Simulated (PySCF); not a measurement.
**Pm2O3: how settings move a single point**

Aim: repeat the single point on relaxed Pm2O3 with altered settings, some of them bad on purpose. The structure is generated, not taken from experiment.

Computed with PySCF 2.14.0. Level: B3LYP, Pm lcecp-1-SVP with ECP50, O def2-SVP; scalar-relativistic core potentials, no spin–orbit coupling.

5 further runs of the same task are left out: 2 for a known fault of the program, 3 that didn't finish.

## 1. The system as given

5 atoms, charge 0, spin multiplicity 1.

Bond lengths: Pm1–Pm2 2.915 Å, Pm1–O3 2.142 Å, Pm1–O4 2.142 Å, Pm1–O5 2.142 Å, Pm2–O3 2.142 Å, Pm2–O4 2.142 Å, Pm2–O5 2.142 Å. Angles: Pm2–Pm1–O3 47.1°, Pm2–Pm1–O4 47.1°, Pm2–Pm1–O5 47.1°, O3–Pm1–O4 78.8°, O3–Pm1–O5 78.8°, O4–Pm1–O5 78.8°, Pm1–Pm2–O3 47.1°, Pm1–Pm2–O4 47.1°, Pm1–Pm2–O5 47.1°, O3–Pm2–O4 78.8°, O3–Pm2–O5 78.8°, O4–Pm2–O5 78.8°, Pm1–O3–Pm2 85.7°, Pm1–O4–Pm2 85.7°, Pm1–O5–Pm2 85.7°.

Coordinates:

```xyz
5

Pm    0.0000    0.0000    1.4573
Pm    0.0000    0.0000   -1.4573
O     1.5700    0.0000    0.0000
O    -0.7850    1.3596    0.0000
O    -0.7850   -1.3596    0.0000
```

Formal oxidation states: Pm +3. Each metal's 4 4f electrons lie in its core potential, so multiplicities, spins and levels count the valence alone. An earlier session relaxed this geometry at B3LYP, Pm lcecp-1-SVP with ECP50, O def2-SVP (singlet, point group D3h).

The sound run used a (50, 194) grid (finer on f atoms), a threshold of 1e-8 and at most 55 cycles, and ended at -293.970312 Eh.

## 2. Try 1

run.py (the lines that set the calculation) reads:

```python
mol = gto.M(atom='''
Pm     0.00000     0.00000     1.45730
Pm     0.00000     0.00000    -1.45730
O      1.56997    -0.00001     0.00000
O     -0.78498     1.35963     0.00000
O     -0.78499    -1.35963     0.00000''',
    basis={'Pm': 'lcecp-1-SVP', 'O': 'def2-SVP'},
    ecp={'Pm': 'lcecp-1-SVP'},
    charge=0, spin=0)
mf = dft.RKS(mol, xc='B3LYP')
mf.grids.atom_grid = (50, 194)  # f atoms: unpruned, at least (60, 302)
mf = mf.density_fit()  # fitting sets: Pm AutoAux, O def2-universal-JKFIT
mf.conv_tol = 1e-08; mf.max_cycle = 55
mf.kernel(dm0)  # dm0: smeared density
```

Started as:

```
OMP_NUM_THREADS=2 python run.py
```

Output:

```text
init E= -293.891425035062
  HOMO = -0.210311897872792  LUMO = -0.0664604791486771  gap/eV = 3.91440
cycle= 1 E= -293.962327029163  delta_E= -0.0709  |g|= 0.178  |ddm|= 0.49
  HOMO = -0.139860777483019  LUMO = -0.0531393946813466  gap/eV = 2.35981
cycle= 2 E= -293.903648474788  delta_E= 0.0587  |g|= 0.557  |ddm|= 0.636
  HOMO = -0.180531559178142  LUMO = -0.052943686077064  gap/eV = 3.47184
cycle= 3 E= -293.970160684278  delta_E= -0.0665  |g|= 0.0246  |ddm|= 0.44
  HOMO = -0.183075792949026  LUMO = -0.0533544655004637  gap/eV = 3.52990
cycle= 4 E= -293.970295338407  delta_E= -0.000135  |g|= 0.00877  |ddm|= 0.0359
  HOMO = -0.184092177862638  LUMO = -0.0535050857954826  gap/eV = 3.55346
cycle= 5 E= -293.970311707465  delta_E= -1.64e-05  |g|= 0.000519  |ddm|= 0.00654
  HOMO = -0.184157407898887  LUMO = -0.0535058287770086  gap/eV = 3.55521
cycle= 6 E= -293.97031175782  delta_E= -5.04e-08  |g|= 0.000296  |ddm|= 0.00103
  HOMO = -0.18416073387931  LUMO = -0.0535076472390601  gap/eV = 3.55525
cycle= 7 E= -293.970311773402  delta_E= -1.56e-08  |g|= 0.000122  |ddm|= 0.000287
  HOMO = -0.184164752693228  LUMO = -0.0535108503477618  gap/eV = 3.55527
cycle= 8 E= -293.970311776783  delta_E= -3.38e-09  |g|= 5.82e-06  |ddm|= 0.000131
  HOMO = -0.184164208904956  LUMO = -0.0535099638908418  gap/eV = 3.55528
Extra cycle  E= -293.970311776787  delta_E= -3.58e-12  |g|= 6.01e-06  |ddm|= 2.58e-05
converged SCF energy = -293.970311776787
```

It took 7.2 s on 2 threads of Arm Neoverse V1, shared host.

Changed: the starting guess (smeared density). It converges in 8 cycles, at the sound run's energy within 0.001 eV, with a largest force component of 0.00 eV/Å. The result survives the change.

## 3. Try 2

Edit run.py (the lines that set the calculation) of step 2 so:

```diff
@@ -10,5 +10,5 @@
 mf = dft.RKS(mol, xc='B3LYP')
-mf.grids.atom_grid = (50, 194)  # f atoms: unpruned, at least (60, 302)
+mf.grids.atom_grid = (10, 14)  # f atoms: unpruned
 mf = mf.density_fit()  # fitting sets: Pm AutoAux, O def2-universal-JKFIT
 mf.conv_tol = 1e-08; mf.max_cycle = 55
-mf.kernel(dm0)  # dm0: smeared density
+mf.kernel(dm0)  # dm0: free metal ions and neutral atoms
```

Started as:

```
OMP_NUM_THREADS=2 python run.py
```

Output:

```text
init E= -303.730297169295
  HOMO = -0.0957379165731752  LUMO = -0.0653581842749694  gap/eV = 0.82667
cycle= 1 E= -293.603004360512  delta_E= 10.1  |g|= 1.88  |ddm|= 3.88
  HOMO = -0.429656887599437  LUMO = -0.0843969963557662  gap/eV = 9.39500
cycle= 2 E= -291.743580318471  delta_E= 1.86  |g|= 3.41  |ddm|= 3.94
  HOMO = -0.166722439186865  LUMO = -0.0587681368151739  gap/eV = 2.93759
cycle= 3 E= -294.264309809232  delta_E= -2.52  |g|= 0.323  |ddm|= 2.95
  HOMO = -0.182891468283171  LUMO = -0.0555848998991356  gap/eV = 3.46419
cycle= 4 E= -294.173647310173  delta_E= 0.0907  |g|= 0.731  |ddm|= 0.848
  HOMO = -0.165958220709744  LUMO = -0.0544464122169507  gap/eV = 3.03439
cycle= 5 E= -294.288474620936  delta_E= -0.115  |g|= 0.0273  |ddm|= 0.54
  HOMO = -0.168187712882182  LUMO = -0.0550162630438093  gap/eV = 3.07955
cycle= 6 E= -294.288665265192  delta_E= -0.000191  |g|= 0.00742  |ddm|= 0.0418
  HOMO = -0.168039943467608  LUMO = -0.0549805954146954  gap/eV = 3.07650
cycle= 7 E= -294.28867898265  delta_E= -1.37e-05  |g|= 0.00141  |ddm|= 0.0104
  HOMO = -0.168154943746228  LUMO = -0.0549750148852932  gap/eV = 3.07978
cycle= 8 E= -294.288679344109  delta_E= -3.61e-07  |g|= 0.000698  |ddm|= 0.00218
  HOMO = -0.168091865126163  LUMO = -0.0549691362585389  gap/eV = 3.07823
cycle= 9 E= -294.288679458688  delta_E= -1.15e-07  |g|= 0.000171  |ddm|= 0.000758
  HOMO = -0.168090329141072  LUMO = -0.0549704551192382  gap/eV = 3.07815
cycle= 10 E= -294.28867946196  delta_E= -3.27e-09  |g|= 0.00014  |ddm|= 0.00027
  HOMO = -0.168090613250058  LUMO = -0.0549704575889395  gap/eV = 3.07816
cycle= 11 E= -294.288679465978  delta_E= -4.02e-09  |g|= 3.69e-05  |ddm|= 0.000132
  HOMO = -0.16809285275768  LUMO = -0.0549701792447133  gap/eV = 3.07822
Extra cycle  E= -294.288679462988  delta_E= 2.99e-09  |g|= 0.000123  |ddm|= 0.00013
converged SCF energy = -294.288679462988
```

Run time: 6 s. Hardware: 2 threads of Arm Neoverse V1, shared host.

Changed: the integration grid, to (10, 14). It converges in 11 cycles, -8.663 eV from the sound run, with a largest force component of 14.00 eV/Å. The setting is unsound, so these numbers aren't the compound's.

## 4. Try 3

Edit run.py (the lines that set the calculation) of step 3 so:

```diff
@@ -10,5 +10,5 @@
 mf = dft.RKS(mol, xc='B3LYP')
-mf.grids.atom_grid = (10, 14)  # f atoms: unpruned
+mf.grids.atom_grid = (50, 194)  # f atoms: unpruned, at least (60, 302)
 mf = mf.density_fit()  # fitting sets: Pm AutoAux, O def2-universal-JKFIT
-mf.conv_tol = 1e-08; mf.max_cycle = 55
+mf.conv_tol = 0.001; mf.max_cycle = 55
 mf.kernel(dm0)  # dm0: free metal ions and neutral atoms
```

Started as:

```
OMP_NUM_THREADS=2 python run.py
```

Output:

```text
init E= -303.496610993172
  HOMO = -0.0852555461121847  LUMO = -0.065419546256258  gap/eV = 0.53977
cycle= 1 E= -293.189131097505  delta_E= 10.3  |g|= 2.02  |ddm|= 3.75
  HOMO = -0.59109912283348  LUMO = -0.0627640749978613  gap/eV = 14.37673
cycle= 2 E= -291.194211592815  delta_E= 1.99  |g|=  3.6  |ddm|= 3.93
  HOMO = -0.203255671910799  LUMO = -0.0569326945048802  gap/eV = 3.98165
cycle= 3 E= -293.968658788528  delta_E= -2.77  |g|= 0.0663  |ddm|= 2.89
  HOMO = -0.176764719584256  LUMO = -0.0536131182014667  gap/eV = 3.35113
cycle= 4 E= -293.96926231033  delta_E= -0.000604  |g|= 0.0659  |ddm|= 0.206
  HOMO = -0.183385057714222  LUMO = -0.05333185235212  gap/eV = 3.53893
cycle= 5 E= -293.970284180627  delta_E= -0.00102  |g|= 0.0115  |ddm|= 0.064
  HOMO = -0.183946454608559  LUMO = -0.0534391788249069  gap/eV = 3.55128
cycle= 6 E= -293.970310304973  delta_E= -2.61e-05  |g|= 0.0026  |ddm|= 0.0117
  HOMO = -0.184421545722863  LUMO = -0.0535454541541065  gap/eV = 3.56132
Extra cycle  E= -293.970300671476  delta_E= 9.63e-06  |g|= 0.00725  |ddm|= 0.00823
converged SCF energy = -293.970300671476
```

It took 7 s on 2 threads of Arm Neoverse V1, shared host.

Changed: the SCF threshold (0.001). It converges in 6 cycles, at the sound run's energy within 0.001 eV, with a largest force component of 0.01 eV/Å. The result survives the change.

## 5. Try 4

Edit run.py (the lines that set the calculation) of step 4 so:

```diff
@@ -10,5 +10,5 @@
 mf = dft.RKS(mol, xc='B3LYP')
-mf.grids.atom_grid = (50, 194)  # f atoms: unpruned, at least (60, 302)
+mf.grids.atom_grid = (99, 590)  # f atoms: unpruned, at least (60, 302)
 mf = mf.density_fit()  # fitting sets: Pm AutoAux, O def2-universal-JKFIT
-mf.conv_tol = 0.001; mf.max_cycle = 55
+mf.conv_tol = 1e-08; mf.max_cycle = 55
 mf.kernel(dm0)  # dm0: free metal ions and neutral atoms
```

Started as:

```
OMP_NUM_THREADS=2 python run.py
```

Output:

```text
init E= -303.496660711792
  HOMO = -0.0852736117226271  LUMO = -0.0654196786390802  gap/eV = 0.54025
cycle= 1 E= -293.189306796418  delta_E= 10.3  |g|= 2.02  |ddm|= 3.75
  HOMO = -0.591075503768231  LUMO = -0.0627614900994232  gap/eV = 14.37616
cycle= 2 E= -291.194608157169  delta_E= 1.99  |g|=  3.6  |ddm|= 3.93
  HOMO = -0.203261214395134  LUMO = -0.0569338093211917  gap/eV = 3.98177
cycle= 3 E= -293.968723325296  delta_E= -2.77  |g|= 0.0662  |ddm|= 2.89
  HOMO = -0.17677909539087  LUMO = -0.0536130112365546  gap/eV = 3.35152
cycle= 4 E= -293.969325039719  delta_E= -0.000602  |g|= 0.0659  |ddm|= 0.206
  HOMO = -0.183398895687311  LUMO = -0.0533323091489163  gap/eV = 3.53929
cycle= 5 E= -293.97034633715  delta_E= -0.00102  |g|= 0.0114  |ddm|= 0.064
  HOMO = -0.183960992162728  LUMO = -0.0534402074730273  gap/eV = 3.55165
cycle= 6 E= -293.970373081017  delta_E= -2.67e-05  |g|= 0.00146  |ddm|= 0.0115
  HOMO = -0.184191257727917  LUMO = -0.0535300424394708  gap/eV = 3.55547
cycle= 7 E= -293.970373558339  delta_E= -4.77e-07  |g|= 0.000253  |ddm|= 0.00379
  HOMO = -0.184184082448894  LUMO = -0.0535113870133177  gap/eV = 3.55579
cycle= 8 E= -293.970373576305  delta_E= -1.8e-08  |g|= 7.82e-05  |ddm|= 0.000614
  HOMO = -0.18418023090674  LUMO = -0.0535110038366123  gap/eV = 3.55569
cycle= 9 E= -293.970373576962  delta_E= -6.57e-10  |g|= 5.61e-05  |ddm|= 7.37e-05
  HOMO = -0.184170253847764  LUMO = -0.053510754870159  gap/eV = 3.55543
Extra cycle  E= -293.970373571339  delta_E= 5.62e-09  |g|= 0.000173  |ddm|= 0.000172
converged SCF energy = -293.970373571339
```

Wall time 11 s (2 threads of Arm Neoverse V1, shared host).

Changed: the integration grid, to (99, 590). It converges in 9 cycles, -0.002 eV from the sound run, with a largest force component of 0.01 eV/Å. The result survives the change.

## 6. Try 5

Edit run.py (the lines that set the calculation) of step 5 so:

```diff
@@ -10,5 +10,5 @@
 mf = dft.RKS(mol, xc='B3LYP')
-mf.grids.atom_grid = (99, 590)  # f atoms: unpruned, at least (60, 302)
+mf.grids.atom_grid = (50, 194)  # f atoms: unpruned, at least (60, 302)
 mf = mf.density_fit()  # fitting sets: Pm AutoAux, O def2-universal-JKFIT
-mf.conv_tol = 1e-08; mf.max_cycle = 55
-mf.kernel(dm0)  # dm0: free metal ions and neutral atoms
+mf.conv_tol = 1e-08; mf.max_cycle = 70
+mf.kernel(dm0)  # dm0: core Hamiltonian
```

Started as:

```
OMP_NUM_THREADS=2 python run.py
```

Output:

```text
init E= -255.204681433583
  HOMO = -0.00276366274181226  LUMO = 0.109584161311739  gap/eV = 3.05714
cycle= 1 E= -220.664430892016  delta_E= 34.5  |g|= 9.13  |ddm|=   63
  HOMO = -2.52297774614647  LUMO = -2.44136957323903  gap/eV = 2.22067
cycle= 2 E= -248.375508042904  delta_E= -27.7  |g|= 9.53  |ddm|= 63.9
  HOMO = -1.24029698097157  LUMO = -0.653299599119959  gap/eV = 15.97301
cycle= 3 E= -287.981382697589  delta_E= -39.6  |g|= 4.96  |ddm|= 19.9
  HOMO = -0.743442142276596  LUMO = -0.277689674270956  gap/eV = 12.67377
cycle= 4 E= -291.366860588505  delta_E= -3.39  |g|= 3.29  |ddm|= 3.49
  HOMO = -0.309053708398839  LUMO = -0.0546656814399259  gap/eV = 6.92225
cycle= 5 E= -293.654868093897  delta_E= -2.29  |g|= 1.12  |ddm|= 3.02
  HOMO = -0.158713046461138  LUMO = -0.0526394580004353  gap/eV = 2.88641
cycle= 6 E= -293.946001680289  delta_E= -0.291  |g|= 0.348  |ddm|= 1.41
  HOMO = -0.204071342776409  LUMO = -0.0526085052074088  gap/eV = 4.12151
cycle= 7 E= -293.951217639683  delta_E= -0.00522  |g|= 0.299  |ddm|= 0.523
  HOMO = -0.183846280387229  LUMO = -0.0532964121792999  gap/eV = 3.55244
cycle= 8 E= -293.970213185135  delta_E= -0.019  |g|= 0.0216  |ddm|= 0.259
  HOMO = -0.183568528413939  LUMO = -0.0534111364329311  gap/eV = 3.54176
cycle= 9 E= -293.970182101429  delta_E= 3.11e-05  |g|= 0.0248  |ddm|= 0.0328
  HOMO = -0.184033455830736  LUMO = -0.0534862465395442  gap/eV = 3.55237
cycle= 10 E= -293.970311497384  delta_E= -0.000129  |g|= 0.00101  |ddm|= 0.0178
  HOMO = -0.184132590777896  LUMO = -0.0534966483897966  gap/eV = 3.55479
cycle= 11 E= -293.970311768902  delta_E= -2.72e-07  |g|= 0.000172  |ddm|= 0.00201
  HOMO = -0.184165307447522  LUMO = -0.0535110519709102  gap/eV = 3.55528
cycle= 12 E= -293.970311776613  delta_E= -7.71e-09  |g|= 2.43e-05  |ddm|= 0.000391
  HOMO = -0.184163796858194  LUMO = -0.0535097403004852  gap/eV = 3.55528
Extra cycle  E= -293.970311776675  delta_E= -6.24e-11  |g|= 2.07e-05  |ddm|= 5.67e-05
converged SCF energy = -293.970311776675
```

Wall time 7.7 s (2 threads of Arm Neoverse V1, shared host).

Changed: the starting guess (bare core Hamiltonian); the cycle limit is 70. It converges in 12 cycles, at the sound run's energy within 0.001 eV, with a largest force component of 0.00 eV/Å. The result survives the change.

## 7. Side by side

| run | changed | ending | energy change (eV) | cycles | time | usable |
| --- | --- | --- | --- | --- | --- | --- |
| 1 | the starting guess | converged | 0.000 | 8 | 7.2 s | yes |
| 2 | the integration grid | converged | -8.663 | 11 | 6 s | no |
| 3 | the SCF threshold | converged | 0.000 | 6 | 7 s | yes |
| 4 | the integration grid | converged | -0.002 | 9 | 11 s | yes |
| 5 | the starting guess | converged | 0.000 | 12 | 7.7 s | yes |

4 of 5 altered runs give a usable result. 1 ended normally with numbers unfit to quote.
